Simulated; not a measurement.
# C7H4FNO (triplet): geometry at several levels

Aim: geometry at several levels, for C7H4FNO (triplet), with the cost of each level. Spin multiplicity 3.

Program: an electronic-structure code. Level of theory: the levels named in each step. These are calculated values, not measurements.

### Step 1. The structure to begin with

Bond lengths: N1–C2 1.268 Å, C2–C3 1.446 Å, C3–C4 1.365 Å, C4–C5 1.398 Å, C5–C6 1.391 Å, C6–F7 1.334 Å, C2–C8 1.457 Å, C6–C8 1.385 Å, C8–C9 1.459 Å, C9–O10 1.199 Å, C3–H11 1.078 Å, C4–H12 1.080 Å, C5–H13 1.078 Å, C9–H14 1.119 Å. Angles (14 of 21 angles, heavy atoms first): N1–C2–C3 122.3°, N1–C2–C8 121.1°, C3–C2–C8 116.7°, C2–C3–C4 121.0°, C3–C4–C5 121.5°, C4–C5–C6 119.3°, C5–C6–F7 117.9°, C5–C6–C8 121.9°, F7–C6–C8 120.2°, C2–C8–C6 119.6°, C2–C8–C9 114.0°, C6–C8–C9 126.3°, C8–C9–O10 127.5°, C2–C3–H11 117.0°.

Coordinates:

```xyz
14

N     0.3126   -2.5159   -0.1241
C    -0.3014   -1.4100   -0.0417
C    -1.7426   -1.3313    0.0475
C    -2.3774   -0.1259    0.1348
C    -1.6642    1.0760    0.1406
C    -0.2764    1.0445    0.0586
F     0.3764    2.2082    0.0704
C     0.4239   -0.1467   -0.0313
C     1.8727   -0.2928   -0.1222
O     2.6958    0.5788   -0.1315
H    -2.2842   -2.2635    0.0415
H    -3.4551   -0.0949    0.2009
H    -2.1672    2.0274    0.2078
H     2.1206   -1.3823   -0.1850
```

### Step 2. A rough first relaxation, PBE-D4/def2-SVP

This run stands in another session on the same molecule. It ended at:

```xyz
14

N     0.2712   -2.5925   -0.1238
C    -0.3242   -1.4167   -0.0401
C    -1.7671   -1.3504    0.0473
C    -2.4055   -0.1185    0.1365
C    -1.6698    1.0843    0.1425
C    -0.2660    1.0407    0.0581
F     0.3930    2.1991    0.0676
C     0.4386   -0.1690   -0.0334
C     1.9093   -0.2818   -0.1241
O     2.6996    0.6453   -0.1322
H    -2.3276   -2.2949    0.0408
H    -3.5032   -0.0768    0.2034
H    -2.1625    2.0644    0.2119
H     2.2475   -1.3616   -0.1883
```

### Step 3. Relaxation, HF/STO-3G

File input.yaml:

```yaml
crystal:
  periodic: [false, false, false]
  atoms:
    - { symbol: "N", position_ang: [0.27123715, -2.592473, -0.12378967] }
    - { symbol: C, position_ang: [-0.32420747, -1.41671211, -0.04012408] }
    - { symbol: C, position_ang: [-1.7670542, -1.35039483, 0.04731889] }
    - { symbol: C, position_ang: [-2.40545349, -0.11850779, 0.13647528] }
    - { symbol: C, position_ang: [-1.66977407, 1.08434507, 0.14252741] }
    - { symbol: C, position_ang: [-0.26604353, 1.04072162, 0.05811244] }
    - { symbol: F, position_ang: [0.39299549, 2.19908205, 0.06756411] }
    - { symbol: C, position_ang: [0.43857922, -0.16904686, -0.03338861] }
    - { symbol: C, position_ang: [1.90926365, -0.28177609, -0.12410239] }
    - { symbol: O, position_ang: [2.69961799, 0.64530494, -0.13216948] }
    - { symbol: H, position_ang: [-2.32762179, -2.29487077, 0.0408364] }
    - { symbol: H, position_ang: [-3.50320092, -0.07681608, 0.20340656] }
    - { symbol: H, position_ang: [-2.16246359, 2.06442249, 0.21194393] }
    - { symbol: H, position_ang: [2.24753554, -1.36164866, -0.18827078] }
magnetization:
  spin_polarized: true
  initial_magnetization: 2
basis:
  gaussian: { orbitals: STO-3G }
hamiltonian:
  xc: hf
relax:
  f_tol: 0.004
  max_steps: 150
```

Command:

```sh
dft run input.yaml --threads 4 --pin off --max-ram 10240MiB --backend cpu --events-out ev --progress --plain --runs-dir out
```

The program printed, cut to the lines that bear on the results:

```text
Warning: RAYON_NUM_THREADS=4 ignored (pool sized by the plan → 4); use --threads N
[...]
Functional definition: HF
[...]
858 factors; integrals over basis functions are off by at most 1.4e-5 eV
[...]
mean field -13327.12687652 eV, -489.7628792612 hartree, gradient 2.2e-5 eV, S^2 3.396823; 3 other end points of the search recorded, 0 dependent functions left out
[...]
reference -13327.12687652 eV, -489.7628792612 hartree; 36, 34 occupied and 18, 20 virtual orbitals, 858 factors
relax step   1: F+E_penalty+E_count = -13327.12687652 eV  Δ(F+E_penalty+E_count) = +0.000e0 eV  max|allowed force component| = 5.501e0 eV/Å  Δτ_max = 0.0000 Å  (240 SCF iters, accepted)
[...]
relax step   5: F+E_penalty+E_count = -13327.73010977 eV  Δ(F+E_penalty+E_count) = -8.165e-5 eV  max|allowed force component| = 8.779e-3 eV/Å  Δτ_max = 0.0028 Å  (42 SCF iters, accepted)
[...]
relax step   6: F+E_penalty+E_count = -13327.73011358 eV  Δ(F+E_penalty+E_count) = -3.809e-6 eV  max|allowed force component| = 3.110e-3 eV/Å  Δτ_max = 0.0007 Å  (38 SCF iters, accepted)
858 factors; integrals over basis functions are off by at most 1.5e-5 eV
[...]
mean field -13327.73011358 eV, -489.7850478140 hartree, gradient 2.7e-5 eV, S^2 3.721342; 5 other end points of the search recorded, 0 dependent functions left out
[...]
reference -13327.73011358 eV, -489.7850478140 hartree; 36, 34 occupied and 18, 20 virtual orbitals, 858 factors
Total energy: -13327.73011358 eV, -489.7850478140 hartree
Atom 0 at     0.259626    -2.715513    -0.128036 Å, force    -0.000023     0.001371     0.000003 eV/Å
Atom 1 at    -0.361114    -1.441135    -0.038812 Å, force     0.000646     0.000283     0.000283 eV/Å
Atom 2 at    -1.793076    -1.358208     0.048789 Å, force    -0.000658    -0.000573    -0.000194 eV/Å
Atom 3 at    -2.433590    -0.103516     0.138356 Å, force    -0.000803     0.000889     0.000152 eV/Å
Atom 4 at    -1.669722     1.091142     0.143019 Å, force     0.000164    -0.003108    -0.000273 eV/Å
Atom 5 at    -0.252972     1.031687     0.057283 Å, force    -0.002783     0.001031     0.000254 eV/Å
Atom 6 at     0.455794     2.186410     0.063450 Å, force     0.001877    -0.000053    -0.000034 eV/Å
Atom 7 at     0.442806    -0.226795    -0.035754 Å, force     0.000950     0.000509    -0.000103 eV/Å
Atom 8 at     1.898225    -0.299334    -0.124316 Å, force    -0.000241     0.000482    -0.000129 eV/Å
Atom 9 at     2.672612     0.767814    -0.125647 Å, force    -0.000006     0.000302     0.000068 eV/Å
Atom 10 at    -2.370479    -2.274426     0.044792 Å, force    -0.000094     0.000121    -0.000083 eV/Å
Atom 11 at    -3.513140    -0.051408     0.203857 Å, force    -0.000004    -0.000116     0.000225 eV/Å
Atom 12 at    -2.151313     2.058257     0.211428 Å, force     0.000590     0.000249    -0.000157 eV/Å
Atom 13 at     2.349755    -1.293344    -0.192069 Å, force     0.000384    -0.001387    -0.000012 eV/Å
Dipole moment:    -0.487850    -0.056719     0.026315 e Å
```

Wall time 30 s (4 threads of AMD EPYC (Zen 3), shared host); peak memory 0.2 GiB.

The steps of the relaxation:

| step | energy from step 1 (eV) | largest force component (eV/Å) |
| --- | --- | --- |
| 1 | 0.0000 | 5.5015 |
| 2 | -0.5016 | 1.9714 |
| 3 | -0.5998 | 0.4273 |
| 4 | -0.6032 | 0.0495 |
| 5 | -0.6032 | 0.0088 |
| 6 | -0.6032 | 0.0031 |

Step 1 is the start.

Before: Bond lengths: N1–C2 1.321 Å, C2–C3 1.447 Å, C3–C4 1.390 Å, C4–C5 1.410 Å, C5–C6 1.407 Å, C6–F7 1.333 Å, C2–C8 1.462 Å, C6–C8 1.403 Å, C8–C9 1.478 Å, C9–O10 1.218 Å, C3–H11 1.098 Å, C4–H12 1.101 Å, C5–H13 1.099 Å, C9–H14 1.133 Å. Angles (14 of 21 angles, heavy atoms first): N1–C2–C3 119.6°, N1–C2–C8 121.6°, C3–C2–C8 118.7°, C2–C3–C4 120.2°, C3–C4–C5 121.1°, C4–C5–C6 119.6°, C5–C6–F7 117.8°, C5–C6–C8 122.1°, F7–C6–C8 120.1°, C2–C8–C6 118.3°, C2–C8–C9 117.0°, C6–C8–C9 124.7°, C8–C9–O10 126.0°, C2–C3–H11 118.0°.

After: Bond lengths: N1–C2 1.420 Å, C2–C3 1.437 Å, C3–C4 1.412 Å, C4–C5 1.418 Å, C5–C6 1.421 Å, C6–F7 1.355 Å, C2–C8 1.456 Å, C6–C8 1.441 Å, C8–C9 1.460 Å, C9–O10 1.319 Å, C3–H11 1.083 Å, C4–H12 1.083 Å, C5–H13 1.083 Å, C9–H14 1.094 Å. Angles (14 of 21 angles, heavy atoms first): N1–C2–C3 119.4°, N1–C2–C8 120.5°, C3–C2–C8 120.1°, C2–C3–C4 120.5°, C3–C4–C5 120.3°, C4–C5–C6 120.1°, C5–C6–F7 119.1°, C5–C6–C8 121.5°, F7–C6–C8 119.5°, C2–C8–C6 117.5°, C2–C8–C9 120.6°, C6–C8–C9 121.9°, C8–C9–O10 123.0°, C2–C3–H11 118.8°.

### Step 4. Relaxation, HF/6-31G*

input.yaml: that of step 3 with these lines changed.

```diff
@@ -21,3 +21,3 @@
 basis:
-  gaussian: { orbitals: STO-3G }
+  gaussian: { orbitals: "6-31G*" }
 hamiltonian:
```

Command:

```sh
dft run input.yaml --threads 4 --pin off --max-ram 10240MiB --backend cpu --events-out ev --progress --plain --runs-dir out
```

The program printed, cut to the lines that bear on the results:

```text
Warning: RAYON_NUM_THREADS=4 ignored (pool sized by the plan → 4); use --threads N
[...]
[... 1 set-up line as earlier in the session ...]
[...]
1722 factors; integrals over basis functions are off by at most 4.7e-4 eV
[...]
mean field -13499.88585174 eV, -496.1116545000 hartree, gradient 8.3e-5 eV, S^2 2.906153; 2 other end points of the search recorded, 0 dependent functions left out
[...]
reference -13499.88585174 eV, -496.1116545000 hartree; 36, 34 occupied and 122, 124 virtual orbitals, 1722 factors
relax step   1: F+E_penalty+E_count = -13499.88585174 eV  Δ(F+E_penalty+E_count) = +0.000e0 eV  max|allowed force component| = 1.586e0 eV/Å  Δτ_max = 0.0000 Å  (160 SCF iters, accepted)
[...]
relax step   6: F+E_penalty+E_count = -13500.02032972 eV  Δ(F+E_penalty+E_count) = +8.638e-7 eV  max|allowed force component| = 4.510e-3 eV/Å  Δτ_max = 0.0016 Å  (55 SCF iters, rejected (line search))
[...]
Atom 4 at    -1.656833     1.072961     0.141459 Å, force     0.000220     0.000422     0.000121 eV/Å
Atom 5 at    -0.264145     1.009887     0.057021 Å, force     0.000190    -0.000601    -0.000065 eV/Å
Atom 6 at     0.390260     2.156125     0.066039 Å, force     0.000270     0.000444    -0.000005 eV/Å
Atom 7 at     0.436268    -0.196813    -0.034121 Å, force    -0.001271    -0.000067     0.000025 eV/Å
Atom 8 at     1.905993    -0.283217    -0.124095 Å, force     0.000615    -0.000338    -0.000061 eV/Å
Atom 9 at     2.643149     0.665514    -0.128048 Å, force     0.000565    -0.000275    -0.000042 eV/Å
Atom 10 at    -2.331490    -2.262093     0.042990 Å, force    -0.000526     0.000246     0.000023 eV/Å
Atom 11 at    -3.479790    -0.062449     0.201572 Å, force    -0.000138    -0.000088     0.000012 eV/Å
Atom 12 at    -2.123993     2.036842     0.208831 Å, force    -0.000363     0.000014     0.000013 eV/Å
Atom 13 at     2.309453    -1.290888    -0.189639 Å, force     0.000562     0.000802     0.000035 eV/Å
Dipole moment:    -0.899750    -0.166730     0.045940 e Å
```

It took 65 s on 4 threads of AMD EPYC (Zen 3), shared host; peak memory 0.73 GiB.

The steps of the relaxation:

| step | E - E(step 1) (eV) | largest force component (eV/Å) |
| --- | --- | --- |
| 1 | 0.0000 | 1.5860 |
| 2 | -0.1246 | 0.4821 |
| 3 | -0.1339 | 0.1684 |
| 4 | -0.1344 | 0.0473 |
| 5 | -0.1345 | 0.0069 |
| 6 | -0.1345 | 0.0045 |
| 7 | -0.1345 | 0.0013 |

Step 1 is the start. Step 6 was tried and not accepted.

Before: Bond lengths: N1–C2 1.321 Å, C2–C3 1.447 Å, C3–C4 1.390 Å, C4–C5 1.410 Å, C5–C6 1.407 Å, C6–F7 1.333 Å, C2–C8 1.462 Å, C6–C8 1.403 Å, C8–C9 1.478 Å, C9–O10 1.218 Å, C3–H11 1.098 Å, C4–H12 1.101 Å, C5–H13 1.099 Å, C9–H14 1.133 Å. Angles (14 of 21 angles, heavy atoms first): N1–C2–C3 119.6°, N1–C2–C8 121.6°, C3–C2–C8 118.7°, C2–C3–C4 120.2°, C3–C4–C5 121.1°, C4–C5–C6 119.6°, C5–C6–F7 117.8°, C5–C6–C8 122.1°, F7–C6–C8 120.1°, C2–C8–C6 118.3°, C2–C8–C9 117.0°, C6–C8–C9 124.7°, C8–C9–O10 126.0°, C2–C3–H11 118.0°.

After: Bond lengths: N1–C2 1.332 Å, C2–C3 1.429 Å, C3–C4 1.389 Å, C4–C5 1.404 Å, C5–C6 1.397 Å, C6–F7 1.320 Å, C2–C8 1.447 Å, C6–C8 1.398 Å, C8–C9 1.475 Å, C9–O10 1.201 Å, C3–H11 1.074 Å, C4–H12 1.074 Å, C5–H13 1.073 Å, C9–H14 1.087 Å. Angles (14 of 21 angles, heavy atoms first): N1–C2–C3 118.9°, N1–C2–C8 121.0°, C3–C2–C8 120.1°, C2–C3–C4 120.1°, C3–C4–C5 120.3°, C4–C5–C6 119.7°, C5–C6–F7 117.0°, C5–C6–C8 122.8°, F7–C6–C8 120.1°, C2–C8–C6 116.9°, C2–C8–C9 119.4°, C6–C8–C9 123.6°, C8–C9–O10 124.4°, C2–C3–H11 118.5°.

### Step 5. Relaxation, LDA/def2-SVP

input.yaml: that of step 4 with these lines changed.

```diff
@@ -21,5 +21,5 @@
 basis:
-  gaussian: { orbitals: "6-31G*" }
+  gaussian: { orbitals: def2-SVP }
 hamiltonian:
-  xc: hf
+  xc: lda
 relax:
```

Command:

```sh
dft run input.yaml --threads 4 --pin off --max-ram 10240MiB --backend cpu --events-out ev --progress --plain --runs-dir out
```

The program printed, cut to the lines that bear on the results:

```text
Warning: RAYON_NUM_THREADS=4 ignored (pool sized by the plan → 4); use --threads N
[...]
Functional definition: SPW92
[...]
1801 factors; their error is unknown
[...]
mean field -13454.09533328 eV, -494.4288839847 hartree, gradient 1.6e-5 eV, S^2 2.013789; 2 other end points of the search recorded, 0 dependent functions left out
[...]
reference -13454.09536231 eV, -494.4288850516 hartree; 36, 34 occupied and 124, 126 virtual orbitals, 1801 factors
relax step   1: F+E_penalty+E_count = -13454.09533328 eV  Δ(F+E_penalty+E_count) = +0.000e0 eV  max|allowed force component| = 7.887e-1 eV/Å  Δτ_max = 0.0000 Å  (71 SCF iters, accepted)
[...]
relax step   6: F+E_penalty+E_count = -13454.14675494 eV  Δ(F+E_penalty+E_count) = -2.237e-4 eV  max|allowed force component| = 4.658e-3 eV/Å  Δτ_max = 0.0080 Å  (39 SCF iters, accepted)
[...]
Atom 4 at    -1.661650     1.081121     0.142082 Å, force     0.000334    -0.000361     0.000024 eV/Å
Atom 5 at    -0.268719     1.050882     0.058977 Å, force    -0.000218    -0.000099     0.000033 eV/Å
Atom 6 at     0.387859     2.188602     0.067525 Å, force    -0.000044     0.000053    -0.000029 eV/Å
Atom 7 at     0.425754    -0.151227    -0.031628 Å, force    -0.000079     0.000924     0.000031 eV/Å
Atom 8 at     1.872672    -0.285849    -0.122252 Å, force     0.000043    -0.000169    -0.000019 eV/Å
Atom 9 at     2.682424     0.612032    -0.132628 Å, force     0.000262    -0.000092    -0.000027 eV/Å
Atom 10 at    -2.296922    -2.294408     0.039613 Å, force     0.000146     0.000155     0.000038 eV/Å
Atom 11 at    -3.482649    -0.087724     0.200714 Å, force    -0.000335    -0.000130    -0.000010 eV/Å
Atom 12 at    -2.162932     2.060703     0.212108 Å, force     0.000117    -0.000013     0.000001 eV/Å
Atom 13 at     2.162671    -1.392237    -0.185162 Å, force    -0.000359    -0.000015     0.000053 eV/Å
Dipole moment:    -0.921373     0.154236     0.060526 e Å
```

It took 27 s on 4 threads of AMD EPYC (Zen 3), shared host; peak memory 0.3 GiB.

Relaxation path:

| step | energy from step 1 (eV) | largest force component (eV/Å) |
| --- | --- | --- |
| 1 | 0.0000 | 0.7887 |
| 2 | -0.0439 | 0.3247 |
| 3 | -0.0507 | 0.0666 |
| 4 | -0.0512 | 0.0223 |
| 5 | -0.0511 | 0.0853 |
| 6 | -0.0514 | 0.0047 |
| 7 | -0.0514 | 0.0009 |

Step 1 is the start. Step 5 was tried and not accepted.

Before: Bond lengths: N1–C2 1.321 Å, C2–C3 1.447 Å, C3–C4 1.390 Å, C4–C5 1.410 Å, C5–C6 1.407 Å, C6–F7 1.333 Å, C2–C8 1.462 Å, C6–C8 1.403 Å, C8–C9 1.478 Å, C9–O10 1.218 Å, C3–H11 1.098 Å, C4–H12 1.101 Å, C5–H13 1.099 Å, C9–H14 1.133 Å. Angles (14 of 21 angles, heavy atoms first): N1–C2–C3 119.6°, N1–C2–C8 121.6°, C3–C2–C8 118.7°, C2–C3–C4 120.2°, C3–C4–C5 121.1°, C4–C5–C6 119.6°, C5–C6–F7 117.8°, C5–C6–C8 122.1°, F7–C6–C8 120.1°, C2–C8–C6 118.3°, C2–C8–C9 117.0°, C6–C8–C9 124.7°, C8–C9–O10 126.0°, C2–C3–H11 118.0°.

After: Bond lengths: N1–C2 1.307 Å, C2–C3 1.436 Å, C3–C4 1.381 Å, C4–C5 1.401 Å, C5–C6 1.396 Å, C6–F7 1.314 Å, C2–C8 1.449 Å, C6–C8 1.391 Å, C8–C9 1.456 Å, C9–O10 1.209 Å, C3–H11 1.102 Å, C4–H12 1.104 Å, C5–H13 1.103 Å, C9–H14 1.145 Å. Angles (14 of 21 angles, heavy atoms first): N1–C2–C3 120.7°, N1–C2–C8 121.1°, C3–C2–C8 118.2°, C2–C3–C4 120.0°, C3–C4–C5 121.4°, C4–C5–C6 119.6°, C5–C6–F7 118.7°, C5–C6–C8 121.4°, F7–C6–C8 120.0°, C2–C8–C6 119.4°, C2–C8–C9 115.1°, C6–C8–C9 125.5°, C8–C9–O10 126.7°, C2–C3–H11 117.9°.

### Step 6. Relaxation, PBE-D4/def2-SVP

input.yaml: that of step 5 with these lines changed.

```diff
@@ -23,3 +23,4 @@
 hamiltonian:
-  xc: lda
+  xc: pbe
+  dispersion: d4
 relax:
```

Command:

```sh
dft run input.yaml --threads 4 --pin off --max-ram 10240MiB --backend cpu --events-out ev --progress --plain --runs-dir out
```

The program printed, cut to the lines that bear on the results:

```text
Warning: RAYON_NUM_THREADS=4 ignored (pool sized by the plan → 4); use --threads N
[...]
Functional definition: PBE
[...]
1801 factors; their error is unknown
[...]
mean field -13549.37056654 eV, -497.9301842270 hartree, gradient 4.8e-5 eV, S^2 2.024263; 1 other end points of the search recorded, 0 dependent functions left out
[...]
reference -13549.37059761 eV, -497.9301853689 hartree; 36, 34 occupied and 124, 126 virtual orbitals, 1801 factors
relax step   1: F+E_penalty+E_count = -13549.79641490 eV  Δ(F+E_penalty+E_count) = +0.000e0 eV  max|allowed force component| = 1.908e-2 eV/Å  Δτ_max = 0.0000 Å  (58 SCF iters, accepted)
[...]
relax step   3: F+E_penalty+E_count = -13549.79644958 eV  Δ(F+E_penalty+E_count) = -3.104e-6 eV  max|allowed force component| = 5.091e-3 eV/Å  Δτ_max = 0.0006 Å  (29 SCF iters, accepted)
[...]
Atom 4 at    -1.669374     1.084128     0.142670 Å, force    -0.000543     0.000801     0.000020 eV/Å
Atom 5 at    -0.265857     1.040484     0.058350 Å, force     0.000262    -0.000021     0.000405 eV/Å
Atom 6 at     0.393502     2.198730     0.067590 Å, force    -0.000081    -0.000748    -0.000125 eV/Å
Atom 7 at     0.438194    -0.169684    -0.033083 Å, force     0.000437     0.001148     0.001347 eV/Å
Atom 8 at     1.909089    -0.280656    -0.124012 Å, force     0.000504     0.000638    -0.003469 eV/Å
Atom 9 at     2.699713     0.646312    -0.132358 Å, force    -0.001064    -0.001375     0.001193 eV/Å
Atom 10 at    -2.328356    -2.294262     0.041371 Å, force    -0.000398     0.000247     0.000125 eV/Å
Atom 11 at    -3.502946    -0.077027     0.202342 Å, force     0.000022    -0.000323    -0.000046 eV/Å
Atom 12 at    -2.162006     2.064250     0.212243 Å, force    -0.000093    -0.000016    -0.000034 eV/Å
Atom 13 at     2.246733    -1.360835    -0.188849 Å, force     0.000518    -0.000311     0.001157 eV/Å
Dipole moment:    -0.912863     0.093802     0.057586 e Å
```

It took 26 s on 4 threads of AMD EPYC (Zen 3), shared host; peak memory 0.3 GiB.

Step by step:

| step | energy from step 1 (eV) | largest force component (eV/Å) |
| --- | --- | --- |
| 1 | 0.0000 | 0.0191 |
| 2 | 0.0000 | 0.0093 |
| 3 | 0.0000 | 0.0051 |
| 4 | 0.0000 | 0.0035 |

Step 1 is the start.

Before: Bond lengths: N1–C2 1.321 Å, C2–C3 1.447 Å, C3–C4 1.390 Å, C4–C5 1.410 Å, C5–C6 1.407 Å, C6–F7 1.333 Å, C2–C8 1.462 Å, C6–C8 1.403 Å, C8–C9 1.478 Å, C9–O10 1.218 Å, C3–H11 1.098 Å, C4–H12 1.101 Å, C5–H13 1.099 Å, C9–H14 1.133 Å. Angles (14 of 21 angles, heavy atoms first): N1–C2–C3 119.6°, N1–C2–C8 121.6°, C3–C2–C8 118.7°, C2–C3–C4 120.2°, C3–C4–C5 121.1°, C4–C5–C6 119.6°, C5–C6–F7 117.8°, C5–C6–C8 122.1°, F7–C6–C8 120.1°, C2–C8–C6 118.3°, C2–C8–C9 117.0°, C6–C8–C9 124.7°, C8–C9–O10 126.0°, C2–C3–H11 118.0°.

After: Bond lengths: N1–C2 1.321 Å, C2–C3 1.447 Å, C3–C4 1.390 Å, C4–C5 1.410 Å, C5–C6 1.407 Å, C6–F7 1.333 Å, C2–C8 1.462 Å, C6–C8 1.403 Å, C8–C9 1.478 Å, C9–O10 1.218 Å, C3–H11 1.098 Å, C4–H12 1.101 Å, C5–H13 1.099 Å, C9–H14 1.134 Å. Angles (14 of 21 angles, heavy atoms first): N1–C2–C3 119.6°, N1–C2–C8 121.7°, C3–C2–C8 118.7°, C2–C3–C4 120.2°, C3–C4–C5 121.1°, C4–C5–C6 119.6°, C5–C6–F7 117.8°, C5–C6–C8 122.1°, F7–C6–C8 120.1°, C2–C8–C6 118.3°, C2–C8–C9 117.0°, C6–C8–C9 124.6°, C8–C9–O10 126.1°, C2–C3–H11 118.0°.

### Step 7. Geometries side by side

```csv
level,N1–C2 (Å),C2–C3 (Å),C2–C8 (Å),rotational constants (MHz),dipole (D),CPU time
HF/STO-3G,1.4203,1.4370,1.4563,"1912, 1380, 801.49",2.36,94 s
HF/6-31G*,1.3316,1.4288,1.4467,"1977.6, 1435.5, 831.74",4.40,3.8 min
LDA/def2-SVP,1.3074,1.4357,1.4489,"1956.5, 1458.4, 835.56",4.50,89 s
PBE-D4/def2-SVP,1.3206,1.4467,1.4624,"1935.4, 1420.7, 819.31",4.42,92 s
```

Constants are for the commonest isotopes at the equilibrium geometry; times are CPU times of the relaxations.

### Step 8. Summary of results

```
                quantity    value
N1–C2 at PBE-D4/def2-SVP  1.321 Å
C2–C3 at PBE-D4/def2-SVP  1.447 Å
C2–C8 at PBE-D4/def2-SVP  1.462 Å
```

In words: The N–C distance spreads over 0.113 Å, from LDA/def2-SVP (shortest) to HF/STO-3G. <S²> exceeds the pure value by up to 1.72: some mean fields break spin symmetry, which blurs their results.
